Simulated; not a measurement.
# Mo3W: one candidate structure, part 2 of 4

Aim: relax Mo3W from this start, Na3As type (P6_3/mmc, No. 194), and see where it ends.

DFT PBE, scalar-relativistic, plane waves, PAW. Earlier steps stand in the parts before.

## (3) Rough relaxation on the coarse mesh


input.yaml, as its differences from that of step 2:

```diff
@@ -27 +27,6 @@
   eigenvalues: true
+relax:
+  adjacent_minimum: "off"
+  f_tol: 0.04
+  max_steps: 70
+  cell: { stress_tol: 0.4 }
```

Launch:

```
> dft run input.yaml --threads 1 --pin off --max-ram 2560MiB --backend cpu --events-out ev --progress --plain --runs-dir out
```

The program printed:

```text
Warning: RAYON_NUM_THREADS=1 ignored (pool sized by the plan → 1); use --threads N
Engine: dft, x86_64-unknown-linux-gnu
Pseudopotentials: kind: paw
Pseudopotential: Mo, paw, valence charge 14, recommended cutoff 420 eV (normal), Mo.paw
Pseudopotential: W, paw, valence charge 14, recommended cutoff 420 eV (normal), W.paw
Functional definition: PBE
  parameter kappa = 0.804
  parameter beta = 0.06672455060314922
  exchange = pbe_x(kappa = kappa, mu = beta*pi^2/3)
  correlation = pbe_c(beta = beta)
Crystal: 8 atoms, lattice volume = 139.308 Å³
Basis set: ecut = 420 eV, 2685 PW (Γ), exchange–correlation on 64×64×108 points (8 copies of the dense FFT grid, shifted against one another)
Bands: 68, of which v1, the nominal top of the filled ones, is band 56 counted from 1 (55 counted from 0)
Symmetry: 24 space group operations
Space group: P63/mmc (ITA 194), of the structure as read, at distance tolerance 5.2e-5 Å
k-points: 14 of 72
Non-local potential: Mo, projectors of the file, l = 0: 3, l = 1: 2, l = 2: 2, l = 3: 1
Non-local potential: W, projectors of the file, l = 0: 3, l = 1: 2, l = 2: 2, l = 3: 1
PAW form: soft (Blöchl's): semilocal exchange-correlation on the pseudo side does not see the compensation charge
PAW one-centre angular grid: Mo, 590 points (default); XC on 64 Gauss nodes
PAW one-centre angular grid: W, 590 points (default); XC on 64 Gauss nodes
Initial density: superposition of atomic densities (neutral atoms: chi_scale 0, normalization atom), corrected by the library's trained network
Initial wavefunctions: pseudopotential atomic-orbital guess
Functional: x = pbe(κ = 0.804, μ = 0.2195149727645171), c = pbe(β = 0.06672455060314922)
SCF iter   1: F=—  HF=-50500.561321 eV  |F-HF|=—  |Δ(HF+E_count)|=         —  Δρ=1.12e-2  dr2=2.98e-1  ethr=1.77e-3  ⟨swp⟩=4.3  Hψ=3607  notcnv=0
preconditioner: auto → Kerker (q_TF=auto, 2.631 Å⁻¹)  [metal: Δε(μ)=0.011 eV  Ē_g=3.868 eV  σ=0.100 eV  W_gap=0.06  n_scr=36 (ndim 8)  ℏωp=21.8 eV  f_vac=0.000  D(μ)=10.78/eV (n_scr^D=134)]
SCF iter   2: F=—  HF=-50500.537258 eV  |F-HF|=—  |Δ(HF+E_count)|=   2.41e-2  Δρ=5.45e-3  dr2=6.12e-2  ethr=2.66e-4  ⟨swp⟩=1.0  Hψ=1106  notcnv=0
SCF iter   3: F=—  HF=-50500.531352 eV  |F-HF|=—  |Δ(HF+E_count)|=   5.91e-3  Δρ=9.21e-4  dr2=1.20e-3  ethr=5.46e-5  ⟨swp⟩=2.0  Hψ=1061  notcnv=0
SCF iter   4: F=—  HF=-50500.531283 eV  |F-HF|=—  |Δ(HF+E_count)|=   6.94e-5  Δρ=1.95e-4  dr2=6.78e-5  ethr=1.07e-6  ⟨swp⟩=2.1  Hψ=1227  notcnv=0
SCF iter   5: F=—  HF=-50500.531221 eV  |F-HF|=—  |Δ(HF+E_count)|=   6.17e-5  Δρ=6.64e-5  dr2=9.22e-6  ethr=6.06e-8  ⟨swp⟩=2.0  Hψ=1188  notcnv=0
SCF iter   6: F=—  HF=-50500.531221 eV  |F-HF|=—  |Δ(HF+E_count)|=   5.88e-7  Δρ=1.88e-5  dr2=6.49e-7  ethr=8.23e-9  ⟨swp⟩=2.0  Hψ=1145  notcnv=0
SCF iter   7: F=-50500.531221 eV  HF=-50500.531221 eV  |F-HF|=1.82e-8  |Δ(HF+E_count)|=   5.91e-8  Δρ=4.57e-6  dr2=4.11e-8  ethr=8.93e-11  ⟨swp⟩=8.8  Hψ=3452  notcnv=0
SCF 1 converged in 7 iterations: F = -50500.531221 eV  dr2 = 4.11e-8
relax step   1: F+E_penalty+E_count = -50500.53122050 eV  Δ(F+E_penalty+E_count) = +0.000e0 eV  max|allowed force component| = 1.367e0 eV/Å  Δτ_max = 0.0000 Å  P = -3.835 GPa  Ω = 139.308 Å³  (7 SCF iters, dr2 threshold 1.00e-7 eV, accepted)
Crystal: 8 atoms, lattice volume = 134.314 Å³
Basis set: ecut = 420 eV, 2623 PW (Γ), exchange–correlation on 64×64×108 points (8 copies of the dense FFT grid, shifted against one another)
Initial density: handed on by an earlier stage of this run
Initial wavefunctions: those handed on with the density
iter 1 solved again at ethr=5.33e-4 eV; its pass at ethr=3.10e-3 eV (dr2=5.97e-1 eV) is discarded
SCF iter   1: F=—  HF=-50501.050298 eV  |F-HF|=—  |Δ(HF+E_count)|=         —  Δρ=1.67e-2  dr2=5.97e-1  ethr=5.33e-4  ⟨swp⟩=1.4  Hψ=5186  notcnv=0
preconditioner: auto → Kerker (q_TF=auto, 2.647 Å⁻¹)  [metal: Δε(μ)=0.042 eV  Ē_g=4.164 eV  σ=0.100 eV  W_gap=0.23  n_scr=36 (ndim 8)  ℏωp=22.2 eV  f_vac=0.000  D(μ)=6.85/eV (n_scr^D=66)]
SCF iter   2: F=—  HF=-50500.991091 eV  |F-HF|=—  |Δ(HF+E_count)|=   5.92e-2  Δρ=8.65e-3  dr2=1.37e-1  ethr=5.33e-4  ⟨swp⟩=1.2  Hψ=956  notcnv=0
SCF iter   3: F=—  HF=-50500.972511 eV  |F-HF|=—  |Δ(HF+E_count)|=   1.86e-2  Δρ=1.39e-3  dr2=2.47e-3  ethr=1.22e-4  ⟨swp⟩=2.0  Hψ=1194  notcnv=0
SCF iter   4: F=—  HF=-50500.972233 eV  |F-HF|=—  |Δ(HF+E_count)|=   2.78e-4  Δρ=2.62e-4  dr2=1.26e-4  ethr=2.21e-6  ⟨swp⟩=2.0  Hψ=1280  notcnv=0
SCF iter   5: F=—  HF=-50500.972216 eV  |F-HF|=—  |Δ(HF+E_count)|=   1.69e-5  Δρ=7.47e-5  dr2=1.23e-5  ethr=1.12e-7  ⟨swp⟩=2.1  Hψ=1272  notcnv=0
SCF iter   6: F=—  HF=-50500.972213 eV  |F-HF|=—  |Δ(HF+E_count)|=   2.79e-6  Δρ=1.84e-5  dr2=8.41e-7  ethr=1.10e-8  ⟨swp⟩=2.0  Hψ=1256  notcnv=0
SCF iter   7: F=-50500.972213 eV  HF=-50500.972213 eV  |F-HF|=1.03e-8  |Δ(HF+E_count)|=   1.97e-7  Δρ=3.99e-6  dr2=2.62e-8  ethr=7.14e-10  ⟨swp⟩=6.6  Hψ=3467  notcnv=0
SCF 2 converged in 7 iterations: F = -50500.972213 eV  dr2 = 2.62e-8
relax step   2: F+E_penalty+E_count = -50500.97221293 eV  Δ(F+E_penalty+E_count) = -4.410e-1 eV  max|allowed force component| = 5.445e-1 eV/Å  Δτ_max = 0.0885 Å  P = +4.116 GPa  Ω = 134.314 Å³  energy of the carried Pulay correction = +1.451e-3 eV  (7 SCF iters, dr2 threshold 8.00e-7 eV, accepted)
Crystal: 8 atoms, lattice volume = 139.230 Å³
Basis set: ecut = 420 eV, 2719 PW (Γ), exchange–correlation on 64×64×108 points (8 copies of the dense FFT grid, shifted against one another)
iter 1 solved again at ethr=9.89e-5 eV; its pass at ethr=3.10e-3 eV (dr2=1.11e-1 eV) is discarded
SCF iter   1: F=—  HF=-50501.014697 eV  |F-HF|=—  |Δ(HF+E_count)|=         —  Δρ=6.02e-3  dr2=1.11e-1  ethr=9.89e-5  ⟨swp⟩=1.0  Hψ=4997  notcnv=0
preconditioner: auto → Kerker (q_TF=auto, 2.631 Å⁻¹)  [metal: Δε(μ)=0.030 eV  Ē_g=3.941 eV  σ=0.100 eV  W_gap=0.17  n_scr=36 (ndim 8)  ℏωp=21.8 eV  f_vac=0.000  D(μ)=8.29/eV (n_scr^D=98)]
SCF iter   2: F=—  HF=-50501.003756 eV  |F-HF|=—  |Δ(HF+E_count)|=   1.09e-2  Δρ=2.67e-3  dr2=1.85e-2  ethr=9.89e-5  ⟨swp⟩=1.7  Hψ=1000  notcnv=0
SCF iter   3: F=—  HF=-50501.001385 eV  |F-HF|=—  |Δ(HF+E_count)|=   2.37e-3  Δρ=5.65e-4  dr2=5.28e-4  ethr=1.65e-5  ⟨swp⟩=2.0  Hψ=1202  notcnv=0
SCF iter   4: F=—  HF=-50501.001366 eV  |F-HF|=—  |Δ(HF+E_count)|=   1.85e-5  Δρ=9.32e-5  dr2=9.01e-6  ethr=4.72e-7  ⟨swp⟩=2.0  Hψ=1279  notcnv=0
iter 5 did not close the SCF: its close was put off for the readings that it lacked (scf_convergence_deferred on its scf_iter line)
SCF iter   5: F=-50501.001367 eV  HF=-50501.001367 eV  |F-HF|=2.19e-7  |Δ(HF+E_count)|=   5.86e-7  Δρ=1.72e-5  dr2=4.58e-7  ethr=8.04e-9  ⟨swp⟩=2.0  Hψ=1294  notcnv=0
SCF iter   6: F=-50501.001367 eV  HF=-50501.001367 eV  |F-HF|=5.39e-9  |Δ(HF+E_count)|=   1.28e-8  Δρ=2.87e-6  dr2=1.23e-8  ethr=4.09e-10  ⟨swp⟩=3.9  Hψ=3424  notcnv=0
SCF 3 converged in 6 iterations: F = -50501.001367 eV  dr2 = 1.23e-8
relax step   3: F+E_penalty+E_count = -50501.00136691 eV  Δ(F+E_penalty+E_count) = -2.915e-2 eV  max|allowed force component| = 8.267e-2 eV/Å  Δτ_max = 0.0169 Å  P = -4.374 GPa  Ω = 139.230 Å³  energy of the carried Pulay correction = +2.224e-5 eV  (6 SCF iters, dr2 threshold 8.00e-7 eV, accepted)
Crystal: 8 atoms, lattice volume = 136.096 Å³
Basis set: ecut = 420 eV, 2647 PW (Γ), exchange–correlation on 64×64×108 points (8 copies of the dense FFT grid, shifted against one another)
iter 1 solved again at ethr=1.80e-5 eV; its pass at ethr=3.10e-3 eV (dr2=2.01e-2 eV) is discarded
SCF iter   1: F=—  HF=-50501.039408 eV  |F-HF|=—  |Δ(HF+E_count)|=         —  Δρ=2.52e-3  dr2=1.95e-2  ethr=1.80e-5  ⟨swp⟩=1.1  Hψ=4131  notcnv=0
preconditioner: auto → Kerker (q_TF=auto, 2.641 Å⁻¹)  [metal: Δε(μ)=0.042 eV  Ē_g=4.055 eV  σ=0.100 eV  W_gap=0.23  n_scr=36 (ndim 8)  ℏωp=22.1 eV  f_vac=0.000  D(μ)=7.51/eV (n_scr^D=66)]
SCF iter   2: F=—  HF=-50501.037379 eV  |F-HF|=—  |Δ(HF+E_count)|=   2.03e-3  Δρ=1.07e-3  dr2=3.06e-3  ethr=1.74e-5  ⟨swp⟩=1.7  Hψ=1039  notcnv=0
SCF iter   3: F=—  HF=-50501.037095 eV  |F-HF|=—  |Δ(HF+E_count)|=   2.84e-4  Δρ=2.53e-4  dr2=8.47e-5  ethr=2.74e-6  ⟨swp⟩=2.0  Hψ=1275  notcnv=0
SCF iter   4: F=—  HF=-50501.037111 eV  |F-HF|=—  |Δ(HF+E_count)|=   1.66e-5  Δρ=4.80e-5  dr2=6.71e-6  ethr=7.57e-8  ⟨swp⟩=2.2  Hψ=1429  notcnv=0
iter 5 did not close the SCF: its close was put off for the readings that it lacked (scf_convergence_deferred on its scf_iter line)
SCF iter   5: F=-50501.037110 eV  HF=-50501.037110 eV  |F-HF|=5.18e-7  |Δ(HF+E_count)|=   1.10e-6  Δρ=1.78e-5  dr2=7.68e-7  ethr=5.99e-9  ⟨swp⟩=2.0  Hψ=1292  notcnv=0
SCF iter   6: F=-50501.037110 eV  HF=-50501.037110 eV  |F-HF|=5.91e-9  |Δ(HF+E_count)|=   1.23e-7  Δρ=3.87e-6  dr2=2.43e-8  ethr=6.86e-10  ⟨swp⟩=3.4  Hψ=3320  notcnv=0
SCF 4 converged in 6 iterations: F = -50501.037110 eV  dr2 = 2.43e-8
relax step   4: F+E_penalty+E_count = -50501.03711016 eV  Δ(F+E_penalty+E_count) = -3.574e-2 eV  max|allowed force component| = 1.578e-1 eV/Å  Δτ_max = 0.0019 Å  P = +0.595 GPa  Ω = 136.096 Å³  energy of the carried Pulay correction = +9.275e-4 eV  (6 SCF iters, dr2 threshold 8.00e-7 eV, accepted)
Crystal: 8 atoms, lattice volume = 136.477 Å³
Basis set: ecut = 420 eV, 2695 PW (Γ), exchange–correlation on 64×64×108 points (8 copies of the dense FFT grid, shifted against one another)
iter 1 solved again at ethr=1.01e-6 eV; its pass at ethr=3.10e-3 eV (dr2=1.13e-3 eV) is discarded
SCF iter   1: F=—  HF=-50501.041106 eV  |F-HF|=—  |Δ(HF+E_count)|=         —  Δρ=8.52e-4  dr2=1.27e-3  ethr=1.01e-6  ⟨swp⟩=3.0  Hψ=4250  notcnv=0
preconditioner: auto → Kerker (q_TF=auto, 2.640 Å⁻¹)  [metal: Δε(μ)=0.050 eV  Ē_g=4.043 eV  σ=0.100 eV  W_gap=0.28  n_scr=36 (ndim 8)  ℏωp=22.0 eV  f_vac=0.000  D(μ)=7.68/eV (n_scr^D=72)]
SCF iter   2: F=—  HF=-50501.040978 eV  |F-HF|=—  |Δ(HF+E_count)|=   1.28e-4  Δρ=4.70e-4  dr2=3.32e-4  ethr=1.01e-6  ⟨swp⟩=1.0  Hψ=952  notcnv=0
SCF iter   3: F=—  HF=-50501.040944 eV  |F-HF|=—  |Δ(HF+E_count)|=   3.35e-5  Δρ=7.41e-5  dr2=1.00e-5  ethr=2.97e-7  ⟨swp⟩=1.6  Hψ=1175  notcnv=0
SCF iter   4: F=—  HF=-50501.040942 eV  |F-HF|=—  |Δ(HF+E_count)|=   2.56e-6  Δρ=1.96e-5  dr2=8.48e-7  ethr=8.95e-9  ⟨swp⟩=2.1  Hψ=1170  notcnv=0
iter 5 did not close the SCF: its close was put off for the readings that it lacked (scf_convergence_deferred on its scf_iter line)
SCF iter   5: F=-50501.040941 eV  HF=-50501.040941 eV  |F-HF|=4.89e-8  |Δ(HF+E_count)|=   2.02e-7  Δρ=5.57e-6  dr2=7.73e-8  ethr=7.57e-10  ⟨swp⟩=2.0  Hψ=1279  notcnv=0
SCF iter   6: F=-50501.040941 eV  HF=-50501.040941 eV  |F-HF|=2.36e-9  |Δ(HF+E_count)|=   1.43e-8  Δρ=1.65e-6  dr2=4.85e-9  ethr=6.91e-11  ⟨swp⟩=2.6  Hψ=2723  notcnv=0
SCF 5 converged in 6 iterations: F = -50501.040941 eV  dr2 = 4.85e-9
relax step   5: F+E_penalty+E_count = -50501.04094135 eV  Δ(F+E_penalty+E_count) = -3.831e-3 eV  max|allowed force component| = 4.185e-3 eV/Å  Δτ_max = 0.0051 Å  P = +0.012 GPa  Ω = 136.477 Å³  energy of the carried Pulay correction = +8.164e-4 eV  (6 SCF iters, dr2 threshold 8.00e-7 eV, accepted)
Initial wavefunctions: pseudopotential atomic-orbital guess (no wavefunctions were taken with the density)
iter 1 solved again at ethr=2.16e-8 eV; its pass at ethr=3.10e-3 eV (dr2=2.42e-5 eV) is discarded
SCF iter   1: F=—  HF=-50501.039913 eV  |F-HF|=—  |Δ(HF+E_count)|=         —  Δρ=1.47e-4  dr2=2.03e-6  ethr=2.16e-8  ⟨swp⟩=3.6  Hψ=6560  notcnv=0
preconditioner: auto → Kerker (q_TF=auto, 2.640 Å⁻¹)  [metal: Δε(μ)=0.049 eV  Ē_g=4.043 eV  σ=0.100 eV  W_gap=0.27  n_scr=36 (ndim 8)  ℏωp=22.0 eV  f_vac=0.000  D(μ)=7.68/eV (n_scr^D=72)]
SCF iter   2: F=—  HF=-50501.039967 eV  |F-HF|=—  |Δ(HF+E_count)|=   5.32e-5  Δρ=7.56e-5  dr2=5.25e-7  ethr=1.81e-9  ⟨swp⟩=1.0  Hψ=952  notcnv=0
iter 3 did not close the SCF: its close was put off for the readings that it lacked (scf_convergence_deferred on its scf_iter line)
SCF iter   3: F=-50501.039977 eV  HF=-50501.039977 eV  |F-HF|=2.51e-9  |Δ(HF+E_count)|=   9.96e-6  Δρ=2.97e-6  dr2=3.26e-9  ethr=4.69e-10  ⟨swp⟩=3.0  Hψ=1877  notcnv=0
iter 4 did not close the SCF: its close was put off for the readings that it lacked (scf_convergence_deferred on its scf_iter line)
SCF iter   4: F=-50501.039977 eV  HF=-50501.039977 eV  |F-HF|=2.18e-11  |Δ(HF+E_count)|=   2.92e-9  Δρ=3.77e-7  dr2=1.60e-10  ethr=2.91e-12  ⟨swp⟩=2.1  Hψ=1321  notcnv=0
iter 5 did not close the SCF: its close was put off for the readings that it lacked (scf_convergence_deferred on its scf_iter line)
SCF iter   5: F=-50501.039977 eV  HF=-50501.039977 eV  |F-HF|=1.46e-11  |Δ(HF+E_count)|=  6.55e-11  Δρ=9.58e-8  dr2=2.15e-11  ethr=1.00e-12  ⟨swp⟩=1.0  Hψ=952  notcnv=0
iter 6 did not close the SCF: its close was put off for the readings that it lacked (scf_convergence_deferred on its scf_iter line)
SCF iter   6: F=-50501.039977 eV  HF=-50501.039977 eV  |F-HF|=0.00e0  |Δ(HF+E_count)|=  1.46e-11  Δρ=4.01e-8  dr2=3.61e-12  ethr=1.00e-12  ⟨swp⟩=1.0  Hψ=952  notcnv=0
SCF iter   7: F=-50501.039977 eV  HF=-50501.039977 eV  |F-HF|=1.46e-11  |Δ(HF+E_count)|=  7.28e-12  Δρ=8.41e-9  dr2=1.68e-13  ethr=1.00e-12  ⟨swp⟩=1.3  Hψ=2012  notcnv=0
SCF 6 converged in 7 iterations: F = -50501.039977 eV  dr2 = 1.68e-13
relax step   6: F+E_penalty+E_count = -50501.03997659 eV  Δ(F+E_penalty+E_count) = +9.648e-4 eV  max|allowed force component| = 4.161e-3 eV/Å  Δτ_max = 0.0000 Å  P = +0.014 GPa  Ω = 136.477 Å³  stress off target by 2.06e-1 GPa  SCF on the basis re-selected at this cell (its energy is not comparable with the rows above)  (7 SCF iters)
basis re-selected at this cell: Δ(F+E_penalty+E_count) = +9.648e-4 eV, ΔP = +0.002 GPa vs the last step (what re-selecting the basis moved, of the pressure what is left beyond the Pulay correction that the steps carried, after the strain that the cell walked since its last selection, with what the two solves' SCF thresholds leave and, on support functions, any second-order correction that the steps lacked; it is no measure of the basis error at this ecutwfc). This SCF's stress stands 2.06e-1 GPa from its target on what of the cell is left free (relax.cell.stress_tol is 4.00e-1 GPa) and its largest allowed force component is 4.16e-3 eV/Å (relax.f_tol is 4.00e-2 eV/Å): within both
SCF converged after 7 iterations
Free energy (F): -50501.039977 eV
Harris-Foulkes:  -50501.039977 eV  (|F-HF|=1.46e-11)
Internal energy: -50501.001586 eV  (E = F + TS)
E sigma→0 (E₀):  -50501.020781 eV
Entropy (-TS):   -0.038391 eV (-4.799 meV/atom)
Fermi energy:    19.255915 eV
--- Per-component energies (eV) ---
  E_band       = -705.349341
  E_kinetic    = 3543.440367
  E_local      = -6809.614760  (includes V_loc(G=0)·N_el)
  E_nonlocal   = 864.625725
  E_hartree    = 2329.017635
  E_xc         = -1630.800135
  E_vxc        = -1846.278364  (∫ρ·V_xc dr)
  E_paw        = -36334.324085  (= ΣΔE_a)
  E_vpaw       = -1115.557738  (= ΣTr[D̂ρ^β])
  E_aug_tail   = 0.000141  (compensation charges beyond the density's cutoff)
  E_ewald      = -12463.346475
  E_smearing   = -0.038391  (= −TS)
  E_closure    = 0.000000  (closes the sum)
  Σ components = -50501.039977   (vs F -50501.039977, Δ=0.00e0)
--- Forces (eV/Å), atoms counted from 1 ---
  atom   1  Mo     0.00000000     0.00000000     0.00000000
  atom   2  Mo    -0.00000000    -0.00000000     0.00000000
  atom   3  Mo     0.00000000     0.00000000    -0.00416076
  atom   4  Mo    -0.00000000     0.00000000    -0.00416076
  atom   5  Mo     0.00000000     0.00000000     0.00416076
  atom   6  Mo    -0.00000000     0.00000000     0.00416076
  atom   7  W     -0.00000000    -0.00000000     0.00000000
  atom   8  W      0.00000000     0.00000000     0.00000000
  max |Σ_I F_I| component: 5.72e-17 eV/Å
--- Stress (GPa, compression-positive) ---
       -0.081420      -0.000000       0.000000
       -0.000000      -0.081420       0.000000
        0.000000       0.000000       0.206300
  P = ⅓ Tr σ = 0.0145 GPa (0.145 kbar)
--- Band table (eV; the first three rows and the last of 14) ---
  k-point 0: bands = ["-54.1495", "-54.1490", "-41.7007", "-41.6209", "-41.6185", "-41.5459", "-41.5269", "-41.5170", "-18.8188", "-18.7626", "-18.5304", "-18.5304", "-18.5132", "-18.5132", "-16.1146", "-16.0607", "-15.9467", "-15.9467", "-15.7997", "-15.7997", "-15.7628", "-15.7628", "-15.6770", "-15.6417", "-15.4980", "-15.4980", "-15.4586", "-15.4586", "-15.3706", "-15.3706", "-15.3668", "-15.2558", "11.9706", "14.0986", "14.7906", "15.1513", "15.1513", "15.5209", "15.5209", "15.6379", "15.6569", "15.6569", "15.9858", "15.9858", "16.3944", "17.0287", "17.2197", "17.2197", "17.5083", "17.5083", "18.6689", "18.6689", "18.7621", "18.9668", "18.9668", "19.3356", "19.3356", "20.0399", "20.0399", "20.8348", "21.1193", "21.2057", "21.2057", "21.4820", "21.4820", "21.5462", "21.5462", "21.8254"]
  k-point 1: bands = ["-54.1493", "-54.1493", "-41.6784", "-41.6784", "-41.5624", "-41.5624", "-41.5241", "-41.5241", "-18.8161", "-18.8161", "-18.5217", "-18.5217", "-18.5217", "-18.5217", "-15.9054", "-15.9054", "-15.9054", "-15.9054", "-15.8542", "-15.8542", "-15.6723", "-15.6723", "-15.6171", "-15.6171", "-15.6171", "-15.6171", "-15.5113", "-15.5113", "-15.3957", "-15.3957", "-15.3957", "-15.3957", "12.8201", "12.8201", "14.9756", "14.9756", "14.9756", "14.9756", "15.8935", "15.8935", "16.4776", "16.4776", "16.4776", "16.4776", "16.9135", "16.9135", "17.0522", "17.0522", "17.0522", "17.0522", "18.3615", "18.3615", "19.1056", "19.1056", "19.1056", "19.1056", "19.5224", "19.5224", "19.5224", "19.5224", "20.8671", "20.8671", "21.1037", "21.1037", "21.1037", "21.1037", "21.7018", "21.7018"]
  k-point 2: bands = ["-54.1494", "-54.1490", "-41.6921", "-41.6197", "-41.6125", "-41.5493", "-41.5344", "-41.5230", "-18.8166", "-18.7670", "-18.5395", "-18.5211", "-18.5191", "-18.5037", "-16.1326", "-16.0880", "-15.9403", "-15.9014", "-15.8103", "-15.8091", "-15.7474", "-15.7160", "-15.6932", "-15.6204", "-15.5172", "-15.5015", "-15.4757", "-15.4496", "-15.4200", "-15.3677", "-15.3359", "-15.2622", "12.3423", "14.1813", "14.7303", "15.2153", "15.2249", "15.3008", "15.5879", "15.5949", "15.7745", "15.9206", "16.0453", "16.0542", "16.3150", "16.8530", "16.8800", "17.2932", "17.7448", "18.2961", "18.2969", "18.3486", "18.7190", "18.7999", "19.0241", "19.2108", "19.5207", "19.8878", "20.2096", "20.5982", "20.9259", "20.9870", "21.0576", "21.1215", "21.1669", "21.5768", "21.6431", "21.7373"]
  k-point 13: bands = ["-54.1489", "-54.1489", "-41.6363", "-41.6363", "-41.5657", "-41.5657", "-41.5656", "-41.5656", "-18.8264", "-18.8264", "-18.5503", "-18.5503", "-18.4696", "-18.4696", "-15.9385", "-15.9385", "-15.9212", "-15.9212", "-15.9037", "-15.9037", "-15.6402", "-15.6402", "-15.6023", "-15.6023", "-15.5690", "-15.5690", "-15.5045", "-15.5045", "-15.4077", "-15.4077", "-15.3943", "-15.3943", "14.8382", "14.8382", "14.9354", "14.9354", "14.9439", "14.9439", "15.4519", "15.4519", "15.8461", "15.8461", "17.1093", "17.1093", "17.3298", "17.3298", "17.5682", "17.5682", "17.5769", "17.5769", "17.7671", "17.7671", "18.1285", "18.1285", "18.4700", "18.4700", "19.0716", "19.0716", "19.1622", "19.1622", "20.3504", "20.3504", "20.6128", "20.6128", "21.0919", "21.0919", "22.2615", "22.2615"]
--- Relaxed structure (5 steps of the walk, 5 accepted, 1 SCFs on fresh bases) ---
  F+E_penalty+E_count = -50501.03997659 eV   max|allowed force component| = 4.161e-3 eV/Å   (the final SCF, on the basis selected at the relaxed cell)
  cell:  # Å, volume = 136.4768 Å³
    - [4.550581193695628, -2.909124115670743e-11, 0.0]
    - [-2.2752905968226207, 3.9409189157386746, 0.0]
    - [0.0, 0.0, 7.610170418798146]
  atoms:
    - { symbol: Mo, position: [-2.1656931040246944e-34, -3.078044499494146e-36, 0.24999999999999997] }
    - { symbol: Mo, position: [2.9405968479025807e-34, -2.3290536700524963e-34, 0.7499999999999999] }
    - { symbol: Mo, position: [0.3333333333333333, 0.6666666666666667, 0.5738159736809214] }
    - { symbol: Mo, position: [0.6666666666666665, 0.33333333333333337, 0.07381597368092148] }
    - { symbol: Mo, position: [0.3333333333333333, 0.6666666666666667, 0.9261840263190781] }
    - { symbol: Mo, position: [0.6666666666666665, 0.33333333333333337, 0.4261840263190784] }
    - { symbol: W, position: [0.3333333333333333, 0.6666666666666667, 0.24999999999999997] }
    - { symbol: W, position: [0.6666666666666665, 0.33333333333333337, 0.7499999999999999] }
```

Run time: 25 s. Hardware: 1 thread of Intel Xeon 6975P-C (Granite Rapids), shared host; peak memory 0.49 GiB.

The steps of the relaxation:

```csv
step,energy from step 1 (eV/cell),largest force component (eV/Å),pressure (GPa),volume (Å³)
1,0.0000,1.3673,-3.84,139.31
2,-0.4410,0.5445,4.12,134.31
3,-0.4701,0.0827,-4.37,139.23
4,-0.5059,0.1578,0.59,136.10
5,-0.5097,0.0042,0.01,136.48
6,-0.5088,0.0042,0.01,136.48
```

Step 1 is the start. Step 6 repeats the geometry before it on a plane-wave basis chosen anew for that cell, so its energy need not be comparable with the rows above.

|  | before | after | change |
| --- | --- | --- | --- |
| a (Å) | 4.516 | 4.551 | +0.8 % |
| b (Å) | 4.516 | 4.551 | +0.8 % |
| c (Å) | 7.889 | 7.610 | -3.5 % |
| volume (Å³/atom) | 17.41 | 17.06 | -2.0 % |
| shortest distance (Å) | 2.607 | 2.464 | -5.5 % |
| space group (0.01 Å) | P6_3/mmc | P6_3/mmc | same |

The run keeps the 24 symmetry operations of the start, so it could not have lowered the symmetry.

(Continued in part 3 of 4.)
